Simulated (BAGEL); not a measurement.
# B3N3H6 (borazine): B3LYP/def2-SVP (density fitting with cc-pvqz-jkfit)

What is the energy change on altering one bond length of B3N3H6 (borazine) at B3LYP/def2-SVP (density fitting with cc-pvqz-jkfit)? 

Program for the calculation: BAGEL 1.2.2.

6 further runs of the same task are left out: 5 that didn't finish, 1 set aside as unsound or not needed.

## 1. The molecule

B3N3H6: 12 atoms, total charge 0, spin state singlet. As SMILES, `B1NBNBN1`. Geometry: relaxed at PBE0-D4/def2-TZVP. This is one conformer, not always the lowest.

Bond lengths: B1–N2 1.425 Å, N2–B3 1.425 Å, B3–N4 1.425 Å, N4–B5 1.425 Å, B1–N6 1.425 Å, B5–N6 1.425 Å, B1–H7 1.197 Å, N2–H8 1.006 Å, B3–H9 1.197 Å, N4–H10 1.006 Å, B5–H11 1.197 Å, N6–H12 1.006 Å. Some angles: B1–N2–B3 122.9°, N2–B1–N6 117.1°, N2–B3–N4 117.1°, B3–N4–B5 122.9°, N4–B5–N6 117.1°, B1–N6–B5 122.9°, B1–N2–H8 118.6°, B3–N2–H8 118.6°, N2–B1–H7 121.4°, N6–B1–H7 121.4°.

## 2. The energy at B3LYP/def2-SVP (density fitting with cc-pvqz-jkfit)

Input file input.json:

```json
{ "bagel": [

{
  "title": "molecule",
  "basis": "svp",
  "df_basis": "cc-pvqz-jkfit",
  "angstrom": true,
  "geometry": [
    { "atom": "B", "xyz": [   -0.725600,   -1.223220,    0.253660 ] },
    { "atom": "N", "xyz": [    0.524170,   -0.956610,    0.883320 ] },
    { "atom": "B", "xyz": [    1.265120,    0.238610,    0.655490 ] },
    { "atom": "N", "xyz": [    0.704960,    1.188460,   -0.246430 ] },
    { "atom": "B", "xyz": [   -0.539530,    0.984630,   -0.909140 ] },
    { "atom": "N", "xyz": [   -1.229160,   -0.231820,   -0.636840 ] },
    { "atom": "H", "xyz": [   -1.326890,   -2.236960,    0.463830 ] },
    { "atom": "H", "xyz": [    0.899850,   -1.642240,    1.516360 ] },
    { "atom": "H", "xyz": [    2.313570,    0.436330,    1.198680 ] },
    { "atom": "H", "xyz": [    1.210210,    2.040210,   -0.423070 ] },
    { "atom": "H", "xyz": [   -0.986620,    1.800580,   -1.662600 ] },
    { "atom": "H", "xyz": [   -2.110080,   -0.397960,   -1.093280 ] }
  ]
},
{ "title": "ks", "xc_func": "b3lyp" },
{ "title": "print", "file": "orbitals.molden", "orbitals": true }

]}
```

Command:

```bash
$ BAGEL_NUM_THREADS=1 BAGEL input.json > input.out
```

Output:

```text
* using 1 threads per process

  ===============================================================
  ===============================================================

  *** Geometry ***

  { "atom" : "B", "xyz" : [     -1.371185,     -2.311551,      0.479348 ] },
  { "atom" : "N", "xyz" : [      0.990538,     -1.807731,      1.669233 ] },
  { "atom" : "B", "xyz" : [      2.390730,      0.450908,      1.238697 ] },
  { "atom" : "N", "xyz" : [      1.332181,      2.245864,     -0.465685 ] },
  { "atom" : "B", "xyz" : [     -1.019564,      1.860681,     -1.718026 ] },
  { "atom" : "N", "xyz" : [     -2.322776,     -0.438076,     -1.203453 ] },
  { "atom" : "H", "xyz" : [     -2.507459,     -4.227242,      0.876512 ] },
  { "atom" : "H", "xyz" : [      1.700470,     -3.103384,      2.865505 ] },
  { "atom" : "H", "xyz" : [      4.372014,      0.824544,      2.265177 ] },
  { "atom" : "H", "xyz" : [      2.286965,      3.855438,     -0.799486 ] },
  { "atom" : "H", "xyz" : [     -1.864442,      3.402603,     -3.141859 ] },
  { "atom" : "H", "xyz" : [     -3.987473,     -0.752035,     -2.066000 ] },

  Number of auxiliary basis functions:      942

  Since a DF basis is specified, we compute 2- and 3-index integrals:
    o Being stored without compression. Storage requirement is 0.098 GB

  Number of basis functions:      114
  Number of electrons      :       42

    * METHOD: MOLECULE                             0.62

  *** Kohn-Sham DFT ***

    * Removing 25952 points whose weight is below 1.00e-10
    * Grid points: 152920

  === Nuclear Repulsion ===
   198.4917023240

       - DIIS with orbital gradients will be used.

  === KS iteration (b3lyp / svp) ===
      0       -207.52651038          0.11053552           0.49
      1       -198.07709212          0.11917240           0.46
      2       -213.68243514          0.11979716           0.46
      3       -241.06822292          0.03513693           0.46
      4       -241.68037740          0.03302771           0.46
      5       -241.86596031          0.03013187           0.46
      6       -241.85820274          0.03004955           0.46
      7       -242.35459181          0.01460803           0.45
      8       -242.39797595          0.01248456           0.45
      9       -242.50136381          0.00188920           0.45
     10       -242.50408171          0.00019411           0.45
     11       -242.50410004          0.00012526           0.46
     12       -242.50411072          0.00002813           0.46
     13       -242.50411108          0.00001708           0.47
     14       -242.50411125          0.00000826           0.48
     15       -242.50411130          0.00000096           0.47
     16       -242.50411130          0.00000061           0.47
     17       -242.50411130          0.00000006           0.47
     18       -242.50411130          0.00000003           0.46
     19       -242.50411130          0.00000002           0.49
     20       -242.50411130          0.00000001           0.47
    * SCF iteration converged.

    * Permanent dipole moment:
           (    0.000012,    -0.000025,     0.000031) a.u.

    * METHOD: KS                                  10.51

    * METHOD: PRINT                                0.02

  ===============================================================
```

Run time: 11 s. Hardware: 1 thread of AMD EPYC 9R45 (Zen 5), shared host; peak memory 0.8 GiB.

## 3. The distorted shape

Input file job.json:

```json
{ "bagel": [

{
  "title": "molecule",
  "basis": "svp",
  "df_basis": "cc-pvqz-jkfit",
  "angstrom": true,
  "geometry": [
    { "atom": "B", "xyz": [   -0.424937,   -0.716319,    0.148569 ] },
    { "atom": "N", "xyz": [    0.824833,   -0.449709,    0.778229 ] },
    { "atom": "B", "xyz": [    1.565783,    0.745511,    0.550399 ] },
    { "atom": "N", "xyz": [    1.005623,    1.695361,   -0.351521 ] },
    { "atom": "B", "xyz": [   -0.238867,    1.491531,   -1.014231 ] },
    { "atom": "N", "xyz": [   -0.928497,    0.275081,   -0.741931 ] },
    { "atom": "H", "xyz": [   -1.326890,   -2.236960,    0.463830 ] },
    { "atom": "H", "xyz": [    1.200513,   -1.135339,    1.411269 ] },
    { "atom": "H", "xyz": [    2.614233,    0.943231,    1.093589 ] },
    { "atom": "H", "xyz": [    1.510873,    2.547111,   -0.528161 ] },
    { "atom": "H", "xyz": [   -0.685957,    2.307481,   -1.767691 ] },
    { "atom": "H", "xyz": [   -1.809417,    0.108941,   -1.198371 ] }
  ]
},
{ "title": "ks", "xc_func": "b3lyp" },
{ "title": "print", "file": "orbitals.molden", "orbitals": true }

]}
```

Command:

```bash
$ BAGEL_NUM_THREADS=1 BAGEL job.json > job.out
```

Output:

```text
* using 1 threads per process

  ===============================================================
  ===============================================================

  *** Geometry ***

  { "atom" : "B", "xyz" : [     -0.803015,     -1.353647,      0.280755 ] },
  { "atom" : "N", "xyz" : [      1.558708,     -0.849827,      1.470640 ] },
  { "atom" : "B", "xyz" : [      2.958901,      1.408812,      1.040103 ] },
  { "atom" : "N", "xyz" : [      1.900352,      3.203768,     -0.664278 ] },
  { "atom" : "B", "xyz" : [     -0.451393,      2.818585,     -1.916619 ] },
  { "atom" : "N", "xyz" : [     -1.754605,      0.519828,     -1.402046 ] },
  { "atom" : "H", "xyz" : [     -2.507459,     -4.227242,      0.876512 ] },
  { "atom" : "H", "xyz" : [      2.268641,     -2.145480,      2.666912 ] },
  { "atom" : "H", "xyz" : [      4.940184,      1.782448,      2.066584 ] },
  { "atom" : "H", "xyz" : [      2.855136,      4.813342,     -0.998080 ] },
  { "atom" : "H", "xyz" : [     -1.296271,      4.360507,     -3.340452 ] },
  { "atom" : "H", "xyz" : [     -3.419303,      0.205869,     -2.264593 ] },

  Number of auxiliary basis functions:      942

  Since a DF basis is specified, we compute 2- and 3-index integrals:
    o Being stored without compression. Storage requirement is 0.098 GB

  Number of basis functions:      114
  Number of electrons      :       42

    * METHOD: MOLECULE                             0.62

  *** Kohn-Sham DFT ***

    * Removing 25335 points whose weight is below 1.00e-10
    * Grid points: 153537

  === Nuclear Repulsion ===
   196.7424937762

       - DIIS with orbital gradients will be used.

  === KS iteration (b3lyp / svp) ===
      0       -207.68884787          0.10999308           0.47
      1       -197.28043141          0.11933059           0.45
      2       -213.81801202          0.11937545           0.45
      3       -240.64342826          0.03592910           0.46
      4       -241.58844275          0.03324325           0.45
      5       -241.76694522          0.03025006           0.46
      6       -241.78808121          0.02985999           0.46
      7       -242.29963088          0.01409791           0.46
      8       -242.39460589          0.00806089           0.45
      9       -242.43724838          0.00204179           0.45
     10       -242.44013823          0.00023536           0.46
     11       -242.44020119          0.00005878           0.47
     12       -242.44020336          0.00002691           0.46
     13       -242.44020394          0.00000326           0.46
     14       -242.44020394          0.00000243           0.46
     15       -242.44020395          0.00000096           0.46
     16       -242.44020395          0.00000031           0.46
     17       -242.44020395          0.00000009           0.46
     18       -242.44020395          0.00000002           0.46
     19       -242.44020395          0.00000001           0.46
    * SCF iteration converged.

    * Permanent dipole moment:
           (   -0.263978,    -0.445089,     0.092310) a.u.

    * METHOD: KS                                   9.90

    * METHOD: PRINT                                0.02

  ===============================================================
```

Wall time 11 s (1 thread of AMD EPYC 9R45 (Zen 5), shared host); peak memory 0.81 GiB.

## 4. What came out

At B3LYP/def2-SVP (density fitting with cc-pvqz-jkfit):

```
                                                         quantity          value
                                        first shape: total energy  -242.50411 Eh
                                       first shape: dipole moment         0.00 D
                                         first shape: HOMO energy       -7.74 eV
                                         first shape: LUMO energy        0.41 eV
                                       first shape: HOMO–LUMO gap        8.15 eV
                                    distorted shape: total energy  -242.44020 Eh
                                   distorted shape: dipole moment         1.34 D
                                     distorted shape: HOMO energy       -7.53 eV
                                     distorted shape: LUMO energy        0.16 eV
                                   distorted shape: HOMO–LUMO gap        7.69 eV
energy change with the B1–H7 bond stretched from 1.197 to 1.796 Å       1.739 eV
```

With the B1–H7 bond stretched from 1.197 to 1.796 Å the energy rises by 1.74 eV (168 kJ/mol). The first shape isn't relaxed at this level, so the change isn't measured from a minimum.
